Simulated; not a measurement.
# Mg2ZnS3: a closer look at a trial structure, part 3 of 4

Aim: for this structure of Mg2ZnS3, compute bands, density of states and charges, tighten the relaxation, compute its phonons and get its elastic tensor.

DFT PBE, scalar-relativistic, plane waves, PAW. The steps go on from the part before.

## 4. Phonons at the zone centre

File input.yaml:

```yaml
crystal:
  lattice:
    - [6.8964866189, 0.0, 0.0]
    - [-3.4482433094, 5.9725326088, 0.0]
    - [0.0, 0.0, 6.4473151254]
  atoms:
    - { symbol: Mg, position: [0.3367725667, 0.3367725667, 0.0026857809] }
    - { symbol: Mg, position: [0.0, 0.6632274333, 0.0026857809] }
    - { symbol: Mg, position: [0.6632274333, 0.0, 0.0026857809] }
    - { symbol: Mg, position: [0.0, 0.0, 0.5040438771] }
    - { symbol: Zn, position: [0.6666666667, 0.3333333333, 0.5046346565] }
    - { symbol: Zn, position: [0.3333333333, 0.6666666667, 0.5046346565] }
    - { symbol: S, position: [0.3442711891, 0.3442711891, 0.3867032113] }
    - { symbol: S, position: [0.0, 0.6557288109, 0.3867032113] }
    - { symbol: S, position: [0.6557288109, 0.0, 0.3867032113] }
    - { symbol: S, position: [0.6666666667, 0.3333333333, 0.8711531813] }
    - { symbol: S, position: [0.3333333333, 0.6666666667, 0.8711531813] }
    - { symbol: S, position: [0.0, 0.0, 0.8862134109] }
basis:
  ecutwfc: 420
kpoints:
  mp_grid: { grid: [6, 6, 4] }
hamiltonian:
  xc: pbe
scf:
  occupations: { method: fixed }
output:
  eigenvalues: true
phonons:
  method: dfpt
  dielectric: true
  rigid_motions: translations
```

The run is started by

```bash
$ dft run input.yaml --threads 1 --pin off --max-ram 2560MiB --backend cpu --events-out ev --progress --plain --runs-dir out
```

Log:

```text
Warning: RAYON_NUM_THREADS=1 ignored (pool sized by the plan → 1); use --threads N
Engine: dft, aarch64-unknown-linux-gnu
Pseudopotentials: kind: paw
Pseudopotential: Mg, paw, valence charge 10, recommended cutoff 420 eV (normal), Mg.paw
Pseudopotential: Zn, paw, valence charge 12, recommended cutoff 420 eV (normal), Zn.paw
Pseudopotential: S, paw, valence charge 6, recommended cutoff 420 eV (normal), S.paw
Functional definition: PBE
  parameter kappa = 0.804
  parameter beta = 0.06672455060314922
  exchange = pbe_x(kappa = kappa, mu = beta*pi^2/3)
  correlation = pbe_c(beta = beta)
Crystal: 12 atoms, lattice volume = 265.562 Å³
Basis set: ecut = 420 eV, 5229 PW (Γ), exchange–correlation on 96×96×90 points (8 copies of the dense FFT grid, shifted against one another)
Bands: 62, of which v1, the nominal top of the filled ones, is band 50 counted from 1 (49 counted from 0)
Symmetry: 6 space group operations
k-points: 76 of 144 (irreducible under 1 space group operation, time reversal used)
Non-local potential: Mg, projectors of the file, l = 0: 3, l = 1: 2, l = 2: 1
Non-local potential: Zn, projectors of the file, l = 0: 2, l = 1: 2, l = 2: 3, l = 3: 1
Non-local potential: S, projectors of the file, l = 0: 2, l = 1: 2, l = 2: 2
PAW form: soft (Blöchl's): semilocal exchange-correlation on the pseudo side does not see the compensation charge
PAW one-centre angular grid: Mg, 110 points (default); XC on 64 Gauss nodes
PAW one-centre angular grid: Zn, 590 points (default); XC on 64 Gauss nodes
PAW one-centre angular grid: S, 110 points (default); XC on 64 Gauss nodes
Initial density: superposition of atomic densities (neutral atoms: chi_scale 0, normalization atom), corrected by the library's trained network
Initial wavefunctions: pseudopotential atomic-orbital guess
Functional: x = pbe(κ = 0.804, μ = 0.2195149727645171), c = pbe(β = 0.06672455060314922)
SCF iter   1: F=—  HF=-19760.292180 eV  |F-HF|=—  |Δ(HF+E_count)|=         —  Δρ=6.30e-4  dr2=1.81e-3  ethr=1.77e-3  ⟨swp⟩=4.9  Hψ=17006  notcnv=0  defer=696
preconditioner: auto → Resta (q_TF=auto, 2.318 Å⁻¹)  ε∞=4.4  [insulator: Δε(μ)=2.812 eV  Ē_g=10.192 eV  n_scr=58 (ndim 8)  ℏωp=18.8 eV  f_vac=0.042  ε∞_Penn≈4.4]
SCF iter   2: F=—  HF=-19760.289688 eV  |F-HF|=—  |Δ(HF+E_count)|=   2.49e-3  Δρ=3.30e-4  dr2=5.10e-4  ethr=1.81e-6  ⟨swp⟩=2.4  Hψ=9439  notcnv=0  defer=760
SCF iter   3: F=—  HF=-19760.289711 eV  |F-HF|=—  |Δ(HF+E_count)|=   2.29e-5  Δρ=1.45e-4  dr2=1.03e-4  ethr=5.10e-7  ⟨swp⟩=2.0  Hψ=7911  notcnv=0  defer=760
SCF iter   4: F=—  HF=-19760.289751 eV  |F-HF|=—  |Δ(HF+E_count)|=   3.99e-5  Δρ=7.55e-5  dr2=2.50e-5  ethr=1.03e-7  ⟨swp⟩=2.0  Hψ=6431  notcnv=0  defer=742
SCF iter   5: F=—  HF=-19760.289760 eV  |F-HF|=—  |Δ(HF+E_count)|=   8.91e-6  Δρ=6.44e-5  dr2=9.15e-6  ethr=2.50e-8  ⟨swp⟩=2.0  Hψ=6401  notcnv=0  defer=546
SCF iter   6: F=—  HF=-19760.289759 eV  |F-HF|=—  |Δ(HF+E_count)|=   1.25e-6  Δρ=1.32e-5  dr2=5.68e-7  ethr=9.15e-9  ⟨swp⟩=2.0  Hψ=6406  notcnv=0  defer=491
SCF iter   7: F=—  HF=-19760.289684 eV  |F-HF|=—  |Δ(HF+E_count)|=   7.44e-5  Δρ=2.95e-6  dr2=3.26e-8  ethr=5.68e-10  ⟨swp⟩=2.0  Hψ=6861  notcnv=0  defer=474
SCF iter   8: F=—  HF=-19760.289685 eV  |F-HF|=—  |Δ(HF+E_count)|=   5.09e-8  Δρ=7.92e-7  dr2=2.07e-9  ethr=3.26e-11  ⟨swp⟩=2.0  Hψ=6857  notcnv=0  defer=474
SCF iter   9: F=—  HF=-19760.289685 eV  |F-HF|=—  |Δ(HF+E_count)|=   3.38e-9  Δρ=2.09e-7  dr2=1.26e-10  ethr=2.07e-12  ⟨swp⟩=2.0  Hψ=6857  notcnv=0  defer=474
SCF iter  10: F=-19760.289685 eV  HF=-19760.289685 eV  |F-HF|=2.18e-11  |Δ(HF+E_count)|=  1.49e-10  Δρ=5.67e-8  dr2=1.13e-11  ethr=1.00e-12  ⟨swp⟩=16.3  Hψ=32622  notcnv=0
SCF 1 converged in 10 iterations: F = -19760.289685 eV  dr2 = 1.13e-11
DFPT response loops at Γ: preconditioner auto → Resta (q_TF=auto, 2.318 Å⁻¹)  ε∞=4.6 (no band partly filled); β = 1.00, the filter's whole step (`scf.mixing.beta` (0.50) is not read by the response loops at its default; to damp them type it under 1.00, their step now; it binds the ground state too); Broyden in place of MSR1
the run's response loops start from zero, take more passes and end by a threshold: the memory limit or budget leaves too little room for the subspace of the ground state's own states beside the solves, or none could be made (phonons.method)
WARN: field response: the 6×6×4 k-mesh looks too coarse for the field response at k = (0.0000, 0.0000, 0.0000), direct gap 2.811 eV: take ε∞, Z* and everything formed from them as unconverged in the mesh. The response there varies over an interband length of 2.07 Å as this mesh's differences read it, which a coarse mesh reads short; the mesh's real-space period, 25.8 Å, is under 14 times that, 29.0 Å: for the points inside a basis there was no room: the run's memory limit does not hold the making of the basis; else type a denser kpoints.mp_grid, and compare
```

Run time: 48 min. Hardware: 1 thread of Arm Neoverse V1, shared host.

The run hit its time limit, so its numbers aren't used.

[end of part 3 of 4]
